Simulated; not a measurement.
# ZrTiO4: further runs on a relaxed guess, part 2 of 2

Aim: for this structure of ZrTiO4, see whether it has a gap, which orbitals make up the states near it and how charge is shared and locate the band edges and the effective masses.

DFT PBE, scalar-relativistic, plane waves, PAW. The steps go on from the part before.

**4. Levels beside the edges**

File input.yaml:

```yaml
crystal:
  lattice:
    - [3.5129243413, 0.0, 0.0]
    - [0.0, 3.5129243413, 0.0]
    - [0.0, 0.0, 5.2817982842]
  atoms:
    - { symbol: Zr, position: [0.0, 0.0, 0.0] }
    - { symbol: Ti, position: [0.5, 0.5, 0.5] }
    - { symbol: O, position: [0.0, 0.5, 0.1878457584] }
    - { symbol: O, position: [0.0, 0.5, 0.6643687168] }
    - { symbol: O, position: [0.5, 0.0, 0.3356312832] }
    - { symbol: O, position: [0.5, 0.0, 0.8121542416] }
basis:
  ecutwfc: 420
kpoints:
  mp_grid: { grid: [8, 8, 6] }
hamiltonian:
  xc: pbe
scf:
  occupations: { method: gaussian, width: 0.02 }
output:
  forces: false
  stress: false
  eigenvalues: true
  eigenstates:
    kpoints:
      - [0.265625, 0.265625, 0.0]
      - [0.276806985, 0.265625, 0.0]
      - [0.254443015, 0.265625, 0.0]
      - [0.265625, 0.276806985, 0.0]
      - [0.265625, 0.254443015, 0.0]
      - [0.265625, 0.265625, 0.016812486]
      - [0.265625, 0.265625, -0.016812486]
      - [0.273531858, 0.273531858, 0.0]
      - [0.257718142, 0.257718142, 0.0]
      - [0.273531858, 0.265625, 0.011888223]
      - [0.257718142, 0.265625, -0.011888223]
      - [0.265625, 0.273531858, 0.011888223]
      - [0.265625, 0.257718142, -0.011888223]
      - [0.272080922, 0.272080922, 0.009706693]
      - [0.259169078, 0.259169078, -0.009706693]
      - [0.0, 0.0, 0.0]
      - [0.011181985, 0.0, 0.0]
      - [-0.011181985, 0.0, 0.0]
      - [0.0, 0.011181985, 0.0]
      - [0.0, -0.011181985, 0.0]
      - [0.0, 0.0, 0.016812486]
      - [0.0, 0.0, -0.016812486]
      - [0.007906858, 0.007906858, 0.0]
      - [-0.007906858, -0.007906858, 0.0]
      - [0.007906858, 0.0, 0.011888223]
      - [-0.007906858, 0.0, -0.011888223]
      - [0.0, 0.007906858, 0.011888223]
      - [0.0, -0.007906858, -0.011888223]
      - [0.006455922, 0.006455922, 0.009706693]
      - [-0.006455922, -0.006455922, -0.009706693]
    e_range: [-3.898721, 3.898721]
checkpoint:
  read: start.run
  write: ck
  compress: false
  write_wavefunctions: false
  write_every: 100000
```

Command:

```console
$ dft run input.yaml --threads 1 --pin off --max-ram 2560MiB --backend cpu --events-out ev --progress --plain --runs-dir out
```

Standard output:

```text
Warning: checkpoint.read: basis.xc_grid differs: saved 2, current 1 (points along each axis for each point of the dense box; where the key is left out runs that use forces, runs that use the stress, dielectric runs by a finite field, finite-displacement phonons, runs of phonons.displacement_patterns under a GGA or a meta-GGA, phonons by method: dfpt, dielectric runs by the response, runs on support functions, runs on PAW files under a meta-GGA or a hybrid on one, runs at kind: all_electron or under a hybrid on a GGA, runs under a text's formulas of a gradient, and runs on PAW files that evaluate rPW86 or Becke's exchange or LYP's correlation can take a finer level, which can go by the root key accuracy; a number is taken as typed: the saved number, typed, holds this deck to the state's level, where the deck is accepted there); the SCF iterates at this deck's level from the saved density; a trajectory continued from that state goes on on another energy surface; basis.xc_grid: 2, typed and accepted, keeps it on the saved one
Warning: RAYON_NUM_THREADS=1 ignored (pool sized by the plan → 1); use --threads N
Engine: dft, x86_64-unknown-linux-gnu
Pseudopotentials: kind: paw
Pseudopotential: Zr, paw, valence charge 12, recommended cutoff 420 eV (normal), Zr.paw
Pseudopotential: Ti, paw, valence charge 12, recommended cutoff 420 eV (normal), Ti.paw
Pseudopotential: O, paw, valence charge 6, recommended cutoff 420 eV (normal), O.paw
Functional definition: PBE
  parameter kappa = 0.804
  parameter beta = 0.06672455060314922
  exchange = pbe_x(kappa = kappa, mu = beta*pi^2/3)
  correlation = pbe_c(beta = beta)
Crystal: 6 atoms, lattice volume = 65.181 Å³
Basis set: ecut = 420 eV, 1277 PW (Γ)
Bands: 30, of which v1, the nominal top of the filled ones, is band 24 counted from 1 (23 counted from 0)
Symmetry: 8 space group operations
Space group: P-4m2 (ITA 115), of the structure as read, at distance tolerance 4.0e-5 Å
k-points: 60 of 384 (time reversal used)
Non-local potential: Zr, projectors of the file, l = 0: 3, l = 1: 2, l = 2: 2, l = 3: 2
Non-local potential: Ti, projectors of the file, l = 0: 3, l = 1: 2, l = 2: 3, l = 3: 1
Non-local potential: O, projectors of the file, l = 0: 2, l = 1: 2, l = 2: 1
PAW form: soft (Blöchl's): semilocal exchange-correlation on the pseudo side does not see the compensation charge
PAW one-centre angular grid: Zr, 590 points (default); XC on 64 Gauss nodes
PAW one-centre angular grid: Ti, 590 points (default); XC on 64 Gauss nodes
PAW one-centre angular grid: O, 110 points (default); XC on 64 Gauss nodes
Initial density: read from a saved state, or passed on in memory by an earlier SCF of this step, an earlier step, the calling program or the single point that the run made first
Initial wavefunctions: pseudopotential atomic-orbital guess
Functional: x = pbe(κ = 0.804, μ = 0.2195149727645171), c = pbe(β = 0.06672455060314922)
iter 1 solved again at ethr=2.60e-8 eV; its pass at ethr=3.10e-3 eV (dr2=1.25e-5 eV) is discarded
SCF iter   1: F=—  HF=-8961.931523 eV  |F-HF|=—  |Δ(HF+E_count)|=         —  Δρ=6.17e-6  dr2=9.45e-9  ethr=2.60e-8  ⟨swp⟩=3.1  Hψ=12756  notcnv=0
preconditioner: auto → Resta (q_TF=auto, 2.593 Å⁻¹)  ε∞=5.7  [insulator: Δε(μ)=2.402 eV  Ē_g=13.052 eV  σ=0.020 eV  W_gap=1.00  n_scr=20 (ndim 8)  ℏωp=28.4 eV  f_vac=0.016  D(μ)=0.00/eV (n_scr^D=0)  ε∞_Penn≈5.7]
SCF iter   2: F=-8961.931523 eV  HF=-8961.931523 eV  |F-HF|=7.82e-9  |Δ(HF+E_count)|=   1.25e-8  Δρ=3.59e-6  dr2=3.53e-9  ethr=1.97e-11  ⟨swp⟩=4.3  Hψ=4889  notcnv=0
SCF 1 converged in 2 iterations: F = -8961.931523 eV  dr2 = 3.53e-9
NSCF: frozen V_eff on 30 k-points
SCF converged after 2 iterations
Free energy (F): -8961.931523 eV
Harris-Foulkes:  -8961.931523 eV  (|F-HF|=7.82e-9)
Internal energy: -8961.931523 eV  (E = F + TS)
E sigma→0 (E₀):  -8961.931523 eV
Fermi energy:    11.298656 eV
--- Per-component energies (eV) ---
  E_band       = -260.047620
  E_kinetic    = 1308.834092
  E_local      = -2640.638190  (includes V_loc(G=0)·N_el)
  E_nonlocal   = 270.723205
  E_hartree    = 941.274249
  E_xc         = -557.656368
  E_vxc        = -693.920717  (∫ρ·V_xc dr)
  E_paw        = -4629.634670  (= ΣΔE_a)
  E_vpaw       = -387.604543  (= ΣTr[D̂ρ^β])
  E_aug_tail   = 0.010065  (compensation charges beyond the density's cutoff)
  E_ewald      = -3654.843906
  E_smearing   = -0.000000  (= −TS)
  E_closure    = -0.000000  (closes the sum)
  Σ components = -8961.931523   (vs F -8961.931523, Δ=0.00e0)
--- Band table (eV; the first three rows and the last of 60) ---
  k-point 0: bands = ["-46.6292", "-37.1279", "-22.9104", "-22.7548", "-22.7548", "-15.4601", "-15.1500", "-15.1500", "-7.6180", "-6.2137", "-6.0135", "-5.5082", "5.4861", "5.5914", "5.8586", "5.8586", "7.5087", "7.5087", "8.4368", "8.4368", "8.6499", "9.8112", "10.0487", "10.0487", "12.4995", "13.4397", "14.9903", "15.0156", "15.2895", "15.2895"]
  k-point 1: bands = ["-46.6292", "-37.1279", "-22.9101", "-22.7547", "-22.7547", "-15.4643", "-15.1500", "-15.1500", "-7.5255", "-6.2279", "-6.0861", "-5.5421", "5.6085", "5.8766", "5.9035", "5.9035", "7.2890", "7.2890", "8.3694", "8.6371", "8.6371", "9.4505", "10.0607", "10.0607", "12.5073", "13.4530", "14.9754", "15.1128", "15.2729", "15.2729"]
  k-point 2: bands = ["-46.6292", "-37.1279", "-22.9096", "-22.7547", "-22.7547", "-15.4727", "-15.1501", "-15.1501", "-7.2675", "-6.5053", "-6.0141", "-5.6507", "6.0223", "6.0223", "6.0665", "6.5556", "6.9364", "6.9364", "7.6780", "8.5804", "8.9229", "8.9229", "10.0838", "10.0838", "12.5230", "13.4900", "14.9454", "15.2394", "15.2394", "15.2983"]
  k-point 59: bands = ["-46.6188", "-37.0805", "-22.8775", "-22.8663", "-22.8663", "-15.7135", "-15.7135", "-15.2132", "-6.2048", "-6.2048", "-5.4929", "-5.4929", "5.3797", "5.9124", "5.9339", "6.5327", "7.7752", "7.7752", "7.9125", "8.4544", "8.6894", "8.6894", "9.6713", "9.9938", "12.9404", "13.5476", "13.5476", "14.1340", "15.1660", "15.5149"]
```

Run time: 10 s. Hardware: 1 thread of Intel Xeon Platinum 8259CL at 2.50GHz (Skylake/Cascade Lake), shared host; peak memory 0.42 GiB.

The search puts the valence top at k = (0.266, 0.266, 0.000) and the conduction bottom at (0.000, 0.000, 0.000), 2.40 eV apart.

Curvature masses (electron masses; step 0.02 1/Å; n/a where the band is flat or the point is no extremum):

```
 carrier  band     x     y      z  [110]  [101]  [011]  [111]
    hole    24  2.35  2.35   1.00   1.72   1.39   1.39   1.36
electron    25  0.74  0.74  17.75   0.74   1.43   1.43   1.09
```

**5. Outcome**

What follows sums up all 2 parts.

```
                                     quantity                                          value
                                          gap                  2.40 eV, indirect on the path
                                Bader charges         Zr +2.58, Ti +2.26, O -1.25 to -1.17 e
                            gap over the zone                              2.40 eV, indirect
valence top, conduction bottom (fractional k)   (0.266, 0.266, 0.000), (0.000, 0.000, 0.000)
                                  hole masses   1.00 to 2.35 m0 along the directions sampled
                              electron masses  0.74 to 17.75 m0 along the directions sampled
```

In words: The gap is 2.40 eV, with the valence top between M and Γ and the conduction bottom at Γ on the path. Of the projected weight, the top eV of the valence band is O 2p (91 %), and the lowest eV of the conduction band Ti 3d (83 %). By Bader's charges (2.6 e at most) the bonding is polar. The curvatures give 0.74 to 17.75 m0 for electrons and 1.00 to 2.35 m0 for holes. These cover the sampled directions only.
